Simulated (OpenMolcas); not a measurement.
# Re⁴⁺ among point charges: CASSCF and CASPT2 levels and susceptibility

Aim: the splitting of the states of Re⁴⁺ in the field of 6 point charges, its lowest levels with spin-orbit coupling and its magnetic susceptibility.

Method: state-averaged CASSCF and CASPT2, spin-orbit coupling by RASSI with atomic mean-field integrals. Code: OpenMolcas 26.06.

**1. The system**

```
Species                           : Re⁴⁺ (rhenium, Z = 75, 71 electrons)
Basis                             : ANO-RCC-VTZP [8s7p5d3f2g1h], 104 functions
Scalar Hamiltonian                : DKH2, point nucleus
Inactive shells                   : 1s 2s 2p 3s 3p 3d 4s 4p 4d 4f 5s 5p
Active space                      : 3 electrons in 5 orbitals (5d)
Some configurations of this space : 5d3
Orbitals                          : optimised for each spin and parity, averaged over all roots
```

The outer shells:

5d3
```
5d [↑ ][↑ ][↑ ][  ][  ]
```

The ion sits among 6 point charges of -1.36 e arranged as an octahedron (Oh), 2.17 Å from the ion.

The work runs as a chain of OpenMolcas steps in one folder; each step below is one input file. Labels, J, g values, rates, χT and fits are worked out afterwards by a script from the matrices that RASSI stores. The input lists half of the charges; inversion (Group=XYZ) makes the rest.

**2. GATEWAY and SEWARD: basis and integrals**

Contents of a.inp:

```
&GATEWAY
Coord
1

Re 0.0 0.0 0.0
Basis=ANO-RCC-VTZP
Group=XYZ
NoMove
AngMom=0.0 0.0 0.0
AMFI
XField
3 Angstrom 0
2.170000 0.000000 0.000000 -1.360000
0.000000 2.170000 0.000000 -1.360000
0.000000 0.000000 2.170000 -1.360000
&SEWARD
```

On the command line:

```console
$ OMP_NUM_THREADS=1 MOLCAS_MEM=1689 MOLCAS_PROJECT=a pymolcas a.inp > a.log
```

The log of the run:

```text
Basis set label: RE.ANO-RCC...8S7P5D3F2G1H.

      Electronic valence basis set:
      ------------------
      Associated Effective Charge  75.000000 au
      Associated Actual Charge     75.000000 au
      Nuclear Model: Point charge

      Shell  nPrim  nBasis  Cartesian Spherical Contaminant
         s      24       8        X
         p      21       7        X
         d      15       5                 X
         f      11       3                 X
         g       4       2                 X
         h       2       1                 X
                  Relativistic Douglas-Kroll-Hess integrals:
                    - DKH order of Hamiltonian: 2
                    - DKH order of Properties : 0
                  Atomic mean-field integrals
```

**3. Reference wave functions, quartets of even parity, 10 roots**

Contents of a.inp:

```
&RASSCF
FileOrb=start.orb
Symmetry=1
Spin=4
nActEl=3 0 0
Inactive=15 19
Ras2=5 0
CIRoot=10 10 1
SDav=10
CIMx=300
Iter=120 100
PrWF=0.3
OrbListing=Nothing
MaxOrb=0
>>> COPY $Project.JobIph JOB001
```

On the command line:

```console
$ OMP_NUM_THREADS=1 MOLCAS_MEM=1689 MOLCAS_PROJECT=a pymolcas a.inp > a.log
```

start.orb holds the contracted functions of the basis, ordered by shell, or the orbitals of the step before.

The log of the run, shortened:

```text
[...]
      Number of active orbitals                  5
[...]
      Spin quantum number                      1.5
[...]
      Active orbitals                            5   0
[...]
      Number of CSFs                            10
      Number of root(s) required                10
[...]
      Convergence after  9 iterations
[...]
      Natural orbitals and occupation numbers for root  1
      sym 1:   1.000000   1.000000  -0.000000   1.000000  -0.000000
      Natural orbitals and occupation numbers for root  2
      sym 1:   1.000000   0.067723   0.932277   0.932277   0.067723
      Natural orbitals and occupation numbers for root  3
      sym 1:   0.141559   1.000000   0.141559   0.858441   0.858441
::    RASSCF root number  1 Total energy: -16681.35709775
::    RASSCF root number  2 Total energy: -16681.33091713
::    RASSCF root number  3 Total energy: -16681.33091713
[...]
::    RASSCF root number  7 Total energy: -16681.31233779
::    RASSCF root number  8 Total energy: -16681.26539455
::    RASSCF root number  9 Total energy: -16681.26539455
::    RASSCF root number 10 Total energy: -16681.26539455
```

**4. CASSCF: doublets of even parity, 40 roots**

Contents of a.inp:

```
&RASSCF
FileOrb=start.orb
Symmetry=1
Spin=2
nActEl=3 0 0
Inactive=15 19
Ras2=5 0
CIRoot=40 40 1
SDav=40
CIMx=300
Iter=120 100
PrWF=0.3
OrbListing=Nothing
MaxOrb=0
>>> COPY $Project.JobIph JOB002
```

The log of the run, shortened:

```text
[...]
      Number of active orbitals                  5
[...]
      Spin quantum number                      0.5
[...]
      Active orbitals                            5   0
[...]
      Number of CSFs                            40
      Number of root(s) required                40
[...]
      Convergence after  7 iterations
[...]
      Natural orbitals and occupation numbers for root  1
      sym 1:   0.982017   0.037233   0.072146   0.917620   0.990984
      Natural orbitals and occupation numbers for root  2
      sym 1:   0.945064   0.072146   0.037233   1.009460   0.936097
      Natural orbitals and occupation numbers for root  3
      sym 1:   0.974573   0.041592   0.105307   0.970532   0.907996
::    RASSCF root number  1 Total energy: -16681.28563863
::    RASSCF root number  2 Total energy: -16681.28563863
::    RASSCF root number  3 Total energy: -16681.28287210
[...]
::    RASSCF root number 27 Total energy: -16681.20633425
::    RASSCF root number 28 Total energy: -16681.20633425
::    RASSCF root number 29 Total energy: -16681.19276303
::    RASSCF root number 30 Total energy: -16681.18943574
```

**5. RASSI: spin-orbit coupling between the states**

Contents of a.inp:

```
&RASSI
NrOfJobIphs=2 10 40
1 2 3 4 5 6 7 8 9 10
1 2 3 4 5 6 7 8 9 10 11 12 13 14 15 16 17 18 19 20 21 22 23 24 25 26 27
28 29 30 31 32 33 34 35 36 37 38 39 40
IphNames
JOB001
JOB002
EJob
SpinOrbit
DIPRint=1.0
SOCoupling=1000.0
Subsets=2
Property=9
'ANGMOM' 1 'ANGMOM' 2 'ANGMOM' 3 'MLTPL  1' 1 'MLTPL  1' 2 'MLTPL  1' 3
'AMFI' 1 'AMFI' 2 'AMFI' 3
SOProperty=3
'ANGMOM' 1 'ANGMOM' 2 'ANGMOM' 3
```

On the command line:

```console
$ OMP_NUM_THREADS=1 MOLCAS_MEM=1689 MOLCAS_PROJECT=a pymolcas a.inp > a.log
```

The log of the run, shortened:

```text
SPIN-FREE ENERGIES:
  (Shifted by EMIN (a.u.) =     -16681.3570977535)
 SF State       Relative EMIN(au)   Rel lowest level(eV)    D:o, cm**(-1)      L_eff
     1             0.0000000000        0.0000000000              0.0000         3.0
     2             0.0261806224        0.7124110273           5745.9824         3.0
     3             0.0261806224        0.7124110273           5745.9824         3.0
     4             0.0261806224        0.7124110273           5745.9824         3.0
     5             0.0447599657        1.2179807142           9823.6770         2.9
     6             0.0447599657        1.2179807142           9823.6770         2.9
     7             0.0447599657        1.2179807142           9823.6770         2.9
    11             0.0714591284        1.9445019428          15683.4659         4.0
    12             0.0714591284        1.9445019428          15683.4659         4.0
    13             0.0742256549        2.0197829650          16290.6482         4.0
[...]
Eigenvalues of complex Hamiltonian:
   -----------------------------------
  (Shifted by EMIN (a.u.) =     -16681.3570977535)
 SO State       Relative EMIN(au)   Rel lowest level(eV)    D:o, cm**(-1)     J-value
     1            -0.0234214651        0.0000000000              0.0000         1.6
     2            -0.0234214651        0.0000000000              0.0000         1.6
     3            -0.0234214651        0.0000000001              0.0000         1.6
     4            -0.0234214651        0.0000000001              0.0000         1.6
     5             0.0034156346        0.7302746861           5890.0626         2.0
     6             0.0034156346        0.7302746859           5890.0626         2.1
     7             0.0034156346        0.7302746861           5890.0626         2.0
     8             0.0034156346        0.7302746859           5890.0626         2.1
     9             0.0101418885        0.9133053789           7366.3047         2.1
    10             0.0101418885        0.9133053789           7366.3047         2.1
    11             0.0219889908        1.2356814537           9966.4431         2.8
[...]
```

These steps took 11 s in all on 1 thread of Arm Neoverse V2, shared host.

Spin-free states, with their symmetry labels:

```csv
state,degeneracy,E (cm-1),free-ion L (%)
4A2,1,0,F (100)
4T2,3,5746,F (100)
4T1,3,9824,F (95)
2E,2,15683,G (72)
2T1,3,16291,G (59)
2A1,1,19419,G (100)
4T1,3,20127,P (95)
2T2,3,20187,G (63)
2T2,3,22130,H (67)
2T1,3,22727,H (52)
2E,2,24443,H (52)
2T1,3,26365,P (52)
2T1,3,28411,H (79)
2T2,3,29347,D (64)
2E,2,33089,D (43)
2A2,1,36067,F (100)
2T2,3,36798,F (95)
2T1,3,39210,F (93)
2E,2,55382,D (98)
2T2,3,56975,D (96)
```

With spin-orbit coupling:

```tsv
E (cm-1)	Degeneracy	Label	2S+1	g
0.0	4	Γ8	4	
5890	4	Γ8	4	
7366	2	Γ7	4	0.05 0.05 0.05
9966	4	Γ8	4	
10147	2	Γ6	4	2.87 2.87 2.87
12153	2	Γ7	4	1.87 1.87 1.87
13187	4	Γ8	4	
14190	4	Γ8	4	
15845	2	Γ6	4	4.22 4.22 4.22
18155	2	Γ6	2	1.35 1.35 1.35
18241	4	Γ8	2	
20356	4	Γ8	2	
22080	2	Γ6	2	0.42 0.42 0.42
22401	4	Γ8	2	
24129	2	Γ7	2	2.34 2.34 2.34
24583	4	Γ8	2	
25349	2	Γ6	2	2.94 2.94 2.94
25470	2	Γ7	4	2.53 2.53 2.53
25593	4	Γ8	4	
28646	2	Γ6	2	1.79 1.79 1.79
28914	4	Γ8	2	
29539	2	Γ7	2	3.51 3.51 3.51
30494	4	Γ8	2	
31599	4	Γ8	2
```

Principal g values are given for doublets only; a zero marks a field direction without first-order Zeeman splitting.

Powder χT (cm³ K/mol): 0.16 at 2 K, 0.16 at 5 K, 0.16 at 10 K, 0.16 at 20 K, 0.17 at 50 K, 0.18 at 100 K, 0.19 at 150 K, 0.19 at 200 K, 0.20 at 250 K, 0.21 at 300 K.

A ligand-field fit to the states below 45000 cm-1 gives 10Dq = 5943 cm-1, B = 838 cm-1 and C = 3478 cm-1 (C/B = 4.15), with a deviation of 87 cm-1.

Orbitals of the lowest block (energies include the constant potential of the surroundings):

```csv
shell,space,energy (hartree),mean occupation,⟨r²⟩ (bohr²)
1s,inactive,-2642.5915,2.000,0.000416
2s,inactive,-463.4946,2.000,0.00679
2p,inactive,-406.1429,6.000,0.00563
3s,inactive,-109.3947,2.000,0.0443
3p,inactive,-92.0676,6.000,0.0450
3d,inactive,-71.5642,10.000,0.0377
4s,inactive,-23.7853,2.000,0.220
4p,inactive,-17.9670,6.000,0.248
4d,inactive,-10.3567,10.000,0.290
4f,inactive,-1.8841,14.000,0.401
5s,inactive,-3.3346,2.000,1.22
5p,inactive,-1.7219,6.000,1.59
5d,RAS2,,3.000,2.93
```

**6. CASPT2: IPEA 0.25, imaginary shift 0.1 (closed shells correlated: 5s 5p)**

Contents of a.inp:

```
>>> COPY JOB001 $Project.JobIph
&CASPT2
Multistate=10 1 2 3 4 5 6 7 8 9 10
NoMult
Frozen=14 16
IPEA=0.25
Imaginary=0.1
MaxIter=60
WThr=0.0 0.3 0.05
PrWF=0.5
NoMix
>>> COPY JOB002 $Project.JobIph
&CASPT2
Multistate=40 1 2 3 4 5 6 7 8 9 10 11 12 13 14 15 16 17 18 19 20 21 22
23 24 25 26 27 28 29 30 31 32 33 34 35 36 37 38 39 40
NoMult
Frozen=14 16
IPEA=0.25
Imaginary=0.1
MaxIter=60
WThr=0.0 0.3 0.05
PrWF=0.5
NoMix
```

The log of the run:

```text
Orbital specifications:
      -----------------------

      Symmetry species                           1   2
                                                ag  au
      Frozen orbitals                           14  16
      Inactive orbitals                          1   3
      Active orbitals                            5   0
      Secondary orbitals                        31  34
      Deleted orbitals                           0   0
      Number of basis functions                 51  53
Type of calculation                        SS-CASPT2
      Fock operator                              state-specific
      IPEA shift                                 0.25
      Real shift                                 0.00
      Imaginary shift                            0.10
      The input orbitals will be transformed to quasi-canonical
Reference energy:      -16681.3570977535
      E2 (Non-variational):      -0.2455839480
      Shift correction:          -0.0000747797
      E2 (Variational):          -0.2456587276
      Total energy:          -16681.6027564811
      Residual norm:              0.0000009855
      Reference weight:           0.96313
      Contributions to the CASPT2 correlation energy
      Active & Virtual Only:         -0.0136627355
      One Inactive Excited:          -0.1069558099
      Two Inactive Excited:          -0.1249654026
Reference energy:      -16681.3309171311
      E2 (Non-variational):      -0.2462584237
      Shift correction:          -0.0000756387
      E2 (Variational):          -0.2463340624
      Total energy:          -16681.5772511935
      Residual norm:              0.0000000328
      Reference weight:           0.96291
      Contributions to the CASPT2 correlation energy
      Active & Virtual Only:         -0.0138873388
      One Inactive Excited:          -0.1076672983
      Two Inactive Excited:          -0.1247037866
::    CASPT2 Root  1     Total energy: -16681.60275648
::    CASPT2 Root  2     Total energy: -16681.57725119
::    CASPT2 Root  3     Total energy: -16681.57771762
::    CASPT2 Root  4     Total energy: -16681.57774763
::    CASPT2 Root  5     Total energy: -16681.56024596
::    CASPT2 Root  6     Total energy: -16681.56015603
::    CASPT2 Root  7     Total energy: -16681.56028008
::    CASPT2 Root  8     Total energy: -16681.51978729
::    CASPT2 Root  9     Total energy: -16681.52045509
::    CASPT2 Root 10     Total energy: -16681.51999517
Orbital specifications:
      -----------------------

      Symmetry species                           1   2
                                                ag  au
      Frozen orbitals                           14  16
      Inactive orbitals                          1   3
      Active orbitals                            5   0
      Secondary orbitals                        31  34
      Deleted orbitals                           0   0
      Number of basis functions                 51  53
Type of calculation                        SS-CASPT2
      Fock operator                              state-specific
      IPEA shift                                 0.25
      Real shift                                 0.00
      Imaginary shift                            0.10
      The input orbitals will be transformed to quasi-canonical
Reference energy:      -16681.2856386251
      E2 (Non-variational):      -0.2561995052
      Shift correction:          -0.0001262853
      E2 (Variational):          -0.2563257906
      Total energy:          -16681.5419644157
      Residual norm:              0.0000008264
      Reference weight:           0.95842
      Contributions to the CASPT2 correlation energy
      Active & Virtual Only:         -0.0222918803
      One Inactive Excited:          -0.1076716584
      Two Inactive Excited:          -0.1262359665
Reference energy:      -16681.2856386251
      E2 (Non-variational):      -0.2558680339
      Shift correction:          -0.0001264610
      E2 (Variational):          -0.2559944948
      Total energy:          -16681.5416331199
      Residual norm:              0.0000008465
      Reference weight:           0.95852
      Contributions to the CASPT2 correlation energy
      Active & Virtual Only:         -0.0223006297
      One Inactive Excited:          -0.1073322637
      Two Inactive Excited:          -0.1262351405
::    CASPT2 Root  1     Total energy: -16681.54196442
::    CASPT2 Root  2     Total energy: -16681.54163312
::    CASPT2 Root  3     Total energy: -16681.53966641
::    CASPT2 Root  4     Total energy: -16681.53962279
::    CASPT2 Root  5     Total energy: -16681.53970685
::    CASPT2 Root  6     Total energy: -16681.52597969
::    CASPT2 Root  7     Total energy: -16681.52449805
::    CASPT2 Root  8     Total energy: -16681.52429759
::    CASPT2 Root  9     Total energy: -16681.52427405
::    CASPT2 Root 10     Total energy: -16681.51346673
::    CASPT2 Root 11     Total energy: -16681.51335000
::    CASPT2 Root 12     Total energy: -16681.51326382
::    CASPT2 Root 13     Total energy: -16681.51238954
::    CASPT2 Root 14     Total energy: -16681.51364818
::    CASPT2 Root 15     Total energy: -16681.51343732
::    CASPT2 Root 16     Total energy: -16681.50530907
::    CASPT2 Root 17     Total energy: -16681.50499634
::    CASPT2 Root 18     Total energy: -16681.50008614
::    CASPT2 Root 19     Total energy: -16681.50030947
::    CASPT2 Root 20     Total energy: -16681.50031242
::    CASPT2 Root 21     Total energy: -16681.48329521
::    CASPT2 Root 22     Total energy: -16681.48350230
::    CASPT2 Root 23     Total energy: -16681.48325655
::    CASPT2 Root 24     Total energy: -16681.48126423
::    CASPT2 Root 25     Total energy: -16681.48149201
::    CASPT2 Root 26     Total energy: -16681.48071076
::    CASPT2 Root 27     Total energy: -16681.46237884
::    CASPT2 Root 28     Total energy: -16681.46214020
::    CASPT2 Root 29     Total energy: -16681.46094884
::    CASPT2 Root 30     Total energy: -16681.45754393
```

Time for this run: 14 s (1 thread of Arm Neoverse V2, shared host).

SS-CASPT2: lowest energy less the reference's lowest, -0.2457 hartree; reference weights 0.951 to 0.963.

States without spin-orbit coupling:

```csv
state,degeneracy,E (cm-1),free-ion L (%)
4A2,1,0,F (100)
4T2,3,5527,F (100)
4T1,3,9334,F (95)
2E,2,13379,G (72)
2T1,3,13847,G (59)
2A1,1,16851,G (100)
2T2,3,17207,G (63)
4T1,3,18146,P (95)
2T2,3,19620,H (67)
2T1,3,19665,H (52)
2E,2,21422,H (52)
2T1,3,22501,P (52)
2T1,3,26206,H (79)
2T2,3,26688,D (64)
2E,2,30836,D (43)
2A2,1,31123,F (100)
2T2,3,31896,F (95)
2T1,3,34385,F (93)
2E,2,48614,D (98)
2T2,3,50880,D (96)
```

With spin-orbit coupling:

```json
{"E (cm-1)": "0", "Degeneracy": "4", "Label": "Γ8", "2S+1": "4", "g": ""}
{"E (cm-1)": "5780", "Degeneracy": "4", "Label": "Γ8", "2S+1": "4", "g": ""}
{"E (cm-1)": "7370", "Degeneracy": "2", "Label": "Γ7", "2S+1": "4", "g": "0.12 0.12 0.12"}
{"E (cm-1)": "9930", "Degeneracy": "4", "Label": "Γ8", "2S+1": "4", "g": ""}
{"E (cm-1)": "10020", "Degeneracy": "2", "Label": "Γ6", "2S+1": "4", "g": "2.83 2.83 2.83"}
{"E (cm-1)": "11830", "Degeneracy": "2", "Label": "Γ7", "2S+1": "4", "g": "2.04 2.04 2.04"}
{"E (cm-1)": "12050", "Degeneracy": "4", "Label": "Γ8", "2S+1": "2", "g": ""}
{"E (cm-1)": "13260", "Degeneracy": "4", "Label": "Γ8", "2S+1": "4", "g": ""}
{"E (cm-1)": "14980", "Degeneracy": "2", "Label": "Γ6", "2S+1": "4", "g": "4.09 4.09 4.09"}
{"E (cm-1)": "16200", "Degeneracy": "2", "Label": "Γ6", "2S+1": "2", "g": "1.36 1.36 1.36"}
{"E (cm-1)": "16430", "Degeneracy": "4", "Label": "Γ8", "2S+1": "2", "g": ""}
{"E (cm-1)": "19160", "Degeneracy": "4", "Label": "Γ8", "2S+1": "4", "g": ""}
{"E (cm-1)": "20170", "Degeneracy": "2", "Label": "Γ6", "2S+1": "2", "g": "0.79 0.79 0.79"}
{"E (cm-1)": "20870", "Degeneracy": "4", "Label": "Γ8", "2S+1": "2", "g": ""}
{"E (cm-1)": "21830", "Degeneracy": "2", "Label": "Γ7", "2S+1": "2", "g": "2.32 2.32 2.32"}
{"E (cm-1)": "22540", "Degeneracy": "4", "Label": "Γ8", "2S+1": "2", "g": ""}
{"E (cm-1)": "23200", "Degeneracy": "2", "Label": "Γ6", "2S+1": "2", "g": "3.10 3.10 3.10"}
{"E (cm-1)": "23660", "Degeneracy": "2", "Label": "Γ7", "2S+1": "4", "g": "2.52 2.52 2.52"}
{"E (cm-1)": "23850", "Degeneracy": "4", "Label": "Γ8", "2S+1": "4", "g": ""}
{"E (cm-1)": "26380", "Degeneracy": "2", "Label": "Γ6", "2S+1": "2", "g": "1.61 1.61 1.61"}
{"E (cm-1)": "26810", "Degeneracy": "4", "Label": "Γ8", "2S+1": "2", "g": ""}
{"E (cm-1)": "27440", "Degeneracy": "2", "Label": "Γ7", "2S+1": "2", "g": "3.47 3.47 3.47"}
{"E (cm-1)": "28440", "Degeneracy": "4", "Label": "Γ8", "2S+1": "2", "g": ""}
{"E (cm-1)": "29000", "Degeneracy": "4", "Label": "Γ8", "2S+1": "2", "g": ""}
```

Powder χT (cm³ K/mol): 0.14 at 2 K, 0.14 at 5 K, 0.14 at 10 K, 0.14 at 20 K, 0.15 at 50 K, 0.16 at 100 K, 0.16 at 150 K, 0.17 at 200 K, 0.18 at 250 K, 0.19 at 300 K.

**7. The methods side by side**

A. CASSCF
B. SS-CASPT2, IPEA 0.25, imaginary shift 0.1 (closed shells correlated: 5s 5p)

```csv
method,ground state,first state of that spin (cm-1),first gap with spin-orbit (cm-1),χT at 300 K
A,4A2,4T2 5746,5890.1,0.21
B,4A2,4T2 5527,5778.6,0.19
```

**8. Summary of results**

```
                                            quantity                                                                        value
                                              method  SS-CASPT2, IPEA 0.25, imaginary shift 0.1 (closed shells correlated: 5s 5p)
                              spin-free ground state                                              4A2, 1-fold in its orbital part
first state of the same spin within the active space                                                             4T2 at 5530 cm⁻¹
                                        lowest level                                                                    4-fold Γ8
                                          next level                                                                  5778.6 cm⁻¹
                                         χT at 300 K                                                               0.19 cm³ K/mol
                           effective moment at 300 K                                                                      1.22 μB
```

Cost by method:

```csv
method,time of its own steps,time with the reference
A. CASSCF,11 s,11 s
"B. SS-CASPT2, IPEA 0.25, imaginary shift 0.1, +5s 5p",14 s,26 s
```

Times are of one thread on a shared host.

In words: The spin-free ground state (4A2) comes to 100 % from free-ion F terms and keeps the highest spin of the shell. χT at 300 K is 0.19, against 1.88 cm³ K/mol for the spin alone, so spin-orbit coupling lowers it. CASPT2 does not keep the components of a term degenerate, and the means are used. The field of point charges can differ much from that of real complexes. This is an electrostatic model: the charges have no orbitals.
